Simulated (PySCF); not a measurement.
# C₆H₈F₂: runs on many settings, part 2 of 2

PySCF 2.14.0. Atoms count from 0.

## Step 6: Indirect couplings: PBE0/pcSseg-1

What the job is given:

```
{"job": {"kind": "j", "xc": "PBE0", "basis": "pcSseg-1", "scf": {"damp": 2.0, "guess": "random", "max_cycle": 73}}, "charge": 0, "multiplicity": 1}
C      0.127212    -1.564571    -1.432406
C     -0.855974    -0.796490    -0.975994
C     -0.719815     0.401383    -0.158113
C     -1.785971     1.085380     0.254085
C      0.677197     0.839965     0.214727
F      0.671043     2.153776     0.636369
C      1.264115    -0.032097     1.330785
F      2.605278    -0.239845     1.135101
H     -0.084407    -2.430926    -2.035343
H      1.168331    -1.376049    -1.234080
H     -1.879965    -1.050278    -1.217375
H     -2.783303     0.779694    -0.010957
H     -1.692305     1.975216     0.851209
H      1.340768     0.812322    -0.658919
H      1.149823     0.468914     2.296487
H      0.790375    -1.017450     1.352062
```

Method: PBE0/pcSseg-1 indirect spin-spin coupling, non-relativistic, gas phase.

The log of the run:

```text
damping 2.00 in the first 6 cycles
start from random orthonormal orbitals
final grid: 133432 points
cycle   1  E = -362.3327529016  dE = -2.719e+02  |g| = 1.886e+01  |ddm| = 5.712e+02
cycle   2  E = -163.6425244142  dE =  1.987e+02  |g| = 2.682e+01  |ddm| = 1.451e+01
cycle   3  E = 58.6715513662  dE =  2.223e+02  |g| = 1.921e+01  |ddm| = 2.420e+01
cycle   4  E = 125.1473886361  dE =  6.648e+01  |g| = 1.644e+01  |ddm| = 1.837e+01
cycle   5  E = 129.5780886215  dE =  4.431e+00  |g| = 1.539e+01  |ddm| = 5.497e+00
cycle   6  E = 44.2461326373  dE = -8.533e+01  |g| = 2.433e+01  |ddm| = 5.293e+01
cycle   7  E = -22.9726551060  dE = -6.722e+01  |g| = 2.772e+01  |ddm| = 2.614e+01
cycle   8  E = -389.6777233872  dE = -3.667e+02  |g| = 7.618e+00  |ddm| = 3.722e+01
cycle   9  E = -276.8392076090  dE =  1.128e+02  |g| = 1.642e+01  |ddm| = 6.255e+01
cycle  10  E = -346.1030328611  dE = -6.926e+01  |g| = 1.152e+01  |ddm| = 3.537e+01
cycle  11  E = -403.9103081579  dE = -5.781e+01  |g| = 8.807e+00  |ddm| = 2.887e+01
cycle  12  E = -419.6877500041  dE = -1.578e+01  |g| = 6.370e+00  |ddm| = 3.946e+01
cycle  13  E = -430.9877749699  dE = -1.130e+01  |g| = 2.695e+00  |ddm| = 6.303e+00
cycle  14  E = -430.4532955225  dE =  5.345e-01  |g| = 2.596e+00  |ddm| = 4.589e+00
cycle  15  E = -432.3773691994  dE = -1.924e+00  |g| = 8.219e-01  |ddm| = 3.295e+00
cycle  16  E = -432.5207957722  dE = -1.434e-01  |g| = 4.276e-01  |ddm| = 1.100e+00
cycle  17  E = -432.5596853121  dE = -3.889e-02  |g| = 1.644e-01  |ddm| = 4.789e-01
cycle  18  E = -432.5657678733  dE = -6.083e-03  |g| = 5.110e-02  |ddm| = 1.553e-01
cycle  19  E = -432.5663952930  dE = -6.274e-04  |g| = 1.081e-02  |ddm| = 3.978e-02
cycle  20  E = -432.5664279077  dE = -3.261e-05  |g| = 6.060e-03  |ddm| = 2.070e-02
cycle  21  E = -432.5664348844  dE = -6.977e-06  |g| = 9.944e-04  |ddm| = 5.553e-03
cycle  22  E = -432.5664351026  dE = -2.182e-07  |g| = 3.601e-04  |ddm| = 1.007e-03
cycle  23  E = -432.5664351263  dE = -2.372e-08  |g| = 1.360e-04  |ddm| = 4.053e-04
cycle  24  E = -432.5664351302  dE = -3.926e-09  |g| = 3.073e-05  |ddm| = 1.309e-04
cycle  25  E = -432.5664351304  dE = -1.529e-10  |g| = 1.823e-05  |ddm| = 3.835e-05
converged SCF energy = -432.5664351304

Indirect spin-spin couplings (Hz)
  i      j    bonds     total        FC       PSO       DSO        SD
  0 C    1 C    1     96.764   105.931    -9.335     0.169         -
  0 C    2 C    2     -6.451    -6.505     0.068    -0.014         -
  0 C    3 C    3     11.520    10.881     0.729    -0.090         -
  0 C    4 C    3      2.971     2.988    -0.073     0.056         -
  0 C    6 C    4     -1.217    -1.204    -0.047     0.034         -
  0 C    7 F    5      0.259     0.200     0.064     0.017    -0.021
  0 C    8 H    1    166.723   165.601     0.520     0.602         -
  0 C    9 H    1    161.094   159.935     0.445     0.714         -
  0 C   10 H    2     -6.349    -4.616    -1.248    -0.485         -
  0 C   11 H    4     -2.871    -2.966     0.376    -0.280         -
  0 C   12 H    4     -1.662    -1.688     0.393    -0.367         -
  0 C   13 H    4     -0.969    -0.912    -0.356     0.299         -
  0 C   15 H    5      0.271     0.246    -0.298     0.323         -
  1 C    2 C    1     73.131    75.561    -2.711     0.281         -
  1 C    3 C    2     -5.348    -5.402     0.071    -0.017         -
  1 C    4 C    2      4.104     4.175    -0.130     0.059         -
  1 C    5 F    3      4.557     4.056     0.256    -0.260     0.506
  1 C    6 C    3      1.446     1.438    -0.021     0.029         -
  1 C    7 F    4     -0.395    -0.303     0.106    -0.119    -0.078
  1 C    8 H    2     -6.257    -4.459    -1.329    -0.470         -
  1 C    9 H    2     -5.505    -3.686    -1.383    -0.436         -
  1 C   10 H    1    156.845   155.594     0.331     0.920         -
  1 C   11 H    3      8.744     8.828    -0.167     0.083         -
  1 C   12 H    3     11.565    11.693     0.317    -0.445         -
  1 C   13 H    3      2.061     2.221    -0.307     0.148         -
  2 C    3 C    1     99.709   108.687    -9.204     0.226         -
  2 C    4 C    1     60.110    61.386    -1.623     0.347         -
  2 C    5 F    2     20.874    22.772    -2.897     0.101     0.899
  2 C    6 C    2     -0.356    -0.344    -0.099     0.087         -
  2 C    7 F    3     10.055    11.020    -0.842    -0.176     0.053
  2 C    8 H    3     11.351    11.496     0.256    -0.401         -
  2 C    9 H    3      6.936     7.026    -0.170     0.080         -
  2 C   10 H    2      0.465     1.055    -0.502    -0.089         -
  2 C   11 H    2     -4.876    -3.037    -1.494    -0.345         -
  2 C   12 H    2     -6.957    -5.132    -1.519    -0.306         -
  2 C   13 H    2     -5.607    -5.544    -0.199     0.136         -
  2 C   14 H    3      0.084     0.082     0.049    -0.047         -
  2 C   15 H    3      1.734     1.562    -0.237     0.409         -
  3 C    4 C    2     -3.465    -3.282    -0.194     0.011         -
  3 C    5 F    3      9.529    11.968    -2.411     0.084    -0.113
  3 C    6 C    3      4.033     4.024     0.021    -0.012         -
  3 C    7 F    4      1.597     1.593     0.712    -0.272    -0.436
  3 C    8 H    4     -2.924    -2.980     0.383    -0.327         -
  3 C    9 H    4     -3.352    -3.425     0.389    -0.315         -
  3 C   10 H    3      5.304     5.565    -0.319     0.058         -
  3 C   11 H    1    165.066   164.012     0.371     0.683         -
  3 C   12 H    1    167.584   166.603     0.247     0.734         -
  3 C   13 H    3      6.162     6.278     0.279    -0.395         -
  3 C   14 H    4      0.266     0.307    -0.004    -0.037         -
  3 C   15 H    4      0.156     0.127     0.092    -0.063         -
  4 C    5 F    1   -184.066  -229.569    24.073     1.001    20.429
  4 C    6 C    1     55.215    56.283    -1.399     0.331         -
  4 C    7 F    2     29.148    28.051    -0.404     0.125     1.375
  4 C    8 H    4     -0.605    -0.584     0.200    -0.221         -
  4 C    9 H    4     -0.214    -0.396    -0.319     0.501         -
  4 C   10 H    3      5.516     5.568     0.273    -0.325         -
  4 C   11 H    3      6.860     6.985     0.269    -0.394         -
  4 C   12 H    3      4.786     4.809    -0.104     0.081         -
  4 C   13 H    1    171.970   171.022    -0.493     1.441         -
  4 C   14 H    2     -4.370    -4.317    -0.146     0.093         -
  4 C   15 H    2      4.554     4.667    -0.252     0.140         -
  5 F    6 C    2     29.858    28.704    -0.035     0.110     1.080
  5 F    7 F    3     -7.924     0.128    -5.377    -0.537    -2.138
  5 F    8 H    5     -0.515    -0.200     0.874    -1.160    -0.028
  5 F    9 H    5     -0.256     0.068     0.056    -0.599     0.219
  5 F   10 H    4      3.573     3.971     0.870    -1.274     0.006
  5 F   11 H    4      3.761     4.315     0.858    -1.326    -0.086
  5 F   12 H    4      1.888     2.330    -2.014     1.474     0.097
  5 F   13 H    2     43.495    39.754     8.003    -0.455    -3.807
  5 F   14 H    3     21.476    21.346     0.092     0.770    -0.732
  5 F   15 H    3     28.704    29.678     0.994    -1.664    -0.305
  6 C    7 F    1   -172.984  -221.470    27.388     0.800    20.298
  6 C    8 H    5      0.577     0.619     0.132    -0.175         -
  6 C    9 H    5      0.847     0.819    -0.329     0.357         -
  6 C   10 H    4     -0.577    -0.550     0.189    -0.215         -
  6 C   11 H    4     -1.976    -1.956     0.202    -0.222         -
  6 C   12 H    4     -1.871    -1.882     0.031    -0.020         -
  6 C   13 H    2     -5.938    -5.874    -0.143     0.079         -
  6 C   14 H    1    162.134   161.288    -0.316     1.162         -
  6 C   15 H    1    158.899   157.979    -0.251     1.170         -
  7 F    9 H    6      0.213    -0.036    -0.695     1.166    -0.222
  7 F   11 H    5      1.264     1.103     1.066    -1.099     0.195
  7 F   12 H    5     -0.328    -0.096     0.823    -0.934    -0.121
  7 F   13 H    3     18.245    17.965     0.211     0.807    -0.738
  7 F   14 H    2     49.033    43.695     9.713    -0.988    -3.387
  7 F   15 H    2     52.701    47.995     9.211    -0.928    -3.578
  8 H    9 H    2     -4.339    -4.281     3.190    -3.248         -
  8 H   10 H    3     10.113    10.525     0.094    -0.506         -
  8 H   11 H    5      1.401     1.541     0.693    -0.832         -
  8 H   12 H    5      1.846     2.067     1.129    -1.350         -
  8 H   13 H    5      0.493     0.614     0.638    -0.759         -
  8 H   14 H    6     -0.233    -0.028     1.036    -1.242         -
  9 H   10 H    3     14.958    15.848     2.227    -3.116         -
  9 H   11 H    5      1.168     1.386     1.035    -1.252         -
  9 H   12 H    5      1.278     1.490     0.961    -1.173         -
  9 H   13 H    5      0.855     0.307    -2.494     3.042         -
  9 H   15 H    6      0.267    -0.018    -1.521     1.806         -
 10 H   11 H    4     -0.707    -0.953    -1.471     1.717         -
 10 H   12 H    4     -1.203    -0.893     1.289    -1.599         -
 10 H   13 H    4     -0.983    -0.757     1.175    -1.401         -
 10 H   14 H    5     -0.233    -0.059     0.983    -1.157         -
 11 H   12 H    2     -3.873    -3.793     3.180    -3.261         -
 11 H   13 H    4     -2.286    -2.001     1.387    -1.671         -
 11 H   15 H    5      0.183     0.287     0.493    -0.597         -
 12 H   13 H    4     -2.564    -2.281     1.249    -1.532         -
 13 H   14 H    3      2.856     3.191     1.975    -2.310         -
 13 H   15 H    3      0.188     0.312     1.010    -1.133         -
 14 H   15 H    2    -11.316   -11.241     1.772    -1.847         -
```

Wall time 54 s (1 thread of Intel Xeon Platinum 8488C, shared host); peak memory 0.88 GiB.

Despite a poor start guess and a damping factor outside the range 0 to 1, the SCF converged in 25 cycles.

This basis has no tight s functions, so the Fermi-contact terms are rough.

Beyond four bonds or across contacts, the largest of 1 Hz or more: H8–H12 1.8 Hz, H8–H11 1.4 Hz, H9–H12 1.3 Hz, F7–H11 1.3 Hz.

Couplings of 1 Hz or more over one to four bonds, nine at most for each number (isotopes 13C, 19F, 1H):

```tsv
pair	bonds	J (Hz)	Fermi contact (Hz)	dihedral (°)
C4–F5	1	-184.1	-229.6	–
C6–F7	1	-173.0	-221.5	–
C4–H13	1	172.0	171.0	–
C3–H12	1	167.6	166.6	–
C0–H8	1	166.7	165.6	–
C3–H11	1	165.1	164.0	–
C6–H14	1	162.1	161.3	–
C0–H9	1	161.1	159.9	–
C6–H15	1	158.9	158.0	–
F7–H15	2	52.7	48.0	–
F7–H14	2	49.0	43.7	–
F5–H13	2	43.5	39.8	–
F5–C6	2	29.9	28.7	–
C4–F7	2	29.1	28.1	–
C2–F5	2	20.9	22.8	–
H14–H15	2	-11.3	-11.2	–
C2–H12	2	-7.0	-5.1	–
C0–C2	2	-6.5	-6.5	–
F5–H15	3	28.7	29.7	146
F5–H14	3	21.5	21.3	24
F7–H13	3	18.2	18.0	20
H9–H10	3	15.0	15.8	-180
C1–H12	3	11.6	11.7	-179
C0–C3	3	11.5	10.9	-179
C2–H8	3	11.4	11.5	-180
H8–H10	3	10.1	10.5	0
C2–F7	3	10.1	11.0	143
F5–H11	4	3.8	4.3	–
F5–H10	4	3.6	4.0	–
C3–H9	4	-3.4	-3.4	–
C3–H8	4	-2.9	-3.0	–
C0–H11	4	-2.9	-3.0	–
H12–H13	4	-2.6	-2.3	–
H11–H13	4	-2.3	-2.0	–
C6–H11	4	-2.0	-2.0	–
F5–H12	4	1.9	2.3	–
```

The spin-dipole term was solved for some atoms only; pairs without it lack that part.

Joined with the shifts from before (PBE0/pcSseg-1, unscaled), the couplings predict the line list below for 300 MHz.

¹H NMR δ 6.73 (m, 1H), 5.88 (m, 1H), 5.87 (m, 1H), 5.60 (m, 1H), 5.56 (m, 1H), 5.51 (m, 1H), 5.03 (m, 1H), 4.74 (ddd, J = 52.7, 28.7, 11.3 Hz, 1H).

## Step 7: Run by run: NMR shifts

Isotropic shieldings (ppm) of some atoms, chosen among heavy atoms and hydrogens apart, with basis size and wall time:

```tsv
run	C1	C3	C0	H12	H8	F5	F7	functions	time
PBE0/pcSseg-1	42.7	61.5	65.9	25.85	26.16	392.2	412.5	176	26 s
revPBE/6-311G** in methanol	47.7	69.3	71.4	26.43	26.57	388.6	406.4	192	25 s
```

## Step 8: What came out

This closing draws on all 2 parts.

| quantity | value |
| --- | --- |
| ¹³C shifts against TMS (PBE0/pcSseg-1) | 149.8, 144.2, 125.4, 121.1, 98.1, 92.9 ppm |
| ¹H shifts against TMS (PBE0/pcSseg-1) | 6.73, 5.88, 5.87, 5.60, 5.56, 5.51, 5.03, 4.74 ppm |
| ¹⁹F shifts against CFCl3 (PBE0/pcSseg-1) | -221.2, -241.6 ppm |
| lowest singlet (PBE0/def2-SVPD) | 5.84 eV (212 nm), f = 0.551 |
| lowest triplet | 3.23 eV |
| largest coupling of the table (PBE0/pcSseg-1) | ¹J(C,F) C4–F5, -184.1 Hz |
| range of the shielding of C3 | 61.5 to 69.3 ppm |
| property runs in this session | 5, of which 0 failed and 1 gave unsound results |

What this shows: Single values in the summary come from the first sound run of each kind (PBE0/pcSseg-1; PBE0/def2-SVPD; PBE0/pcSseg-1), which need not be the best level. The most deshielded hydrogen is H10 (hydrogen on an alkene CH), at 6.73 ppm: olefinic region. The first singlet state (HOMO→LUMO 0.97) lies at 5.84 eV and is bright. The lowest triplet lies 2.61 eV below the lowest singlet (triplets in Tamm-Dancoff, singlets in full TDDFT). Of the pairs tabulated at PBE0/pcSseg-1, C4–F5 couples most strongly (-184.1 Hz; Fermi contact -229.6 Hz). Couplings across rotatable bonds belong to this one conformer; where others are populated, the observed values are averages. Density functionals describe couplings to fluorine poorly, F–F couplings above all, so those rows are rough. Across the 2 runs the shielding of C3 moves most, between 61.5 (PBE0/pcSseg-1) and 69.3 ppm (revPBE/6-311G** in methanol). Couplings from bases without tight functions are rough.
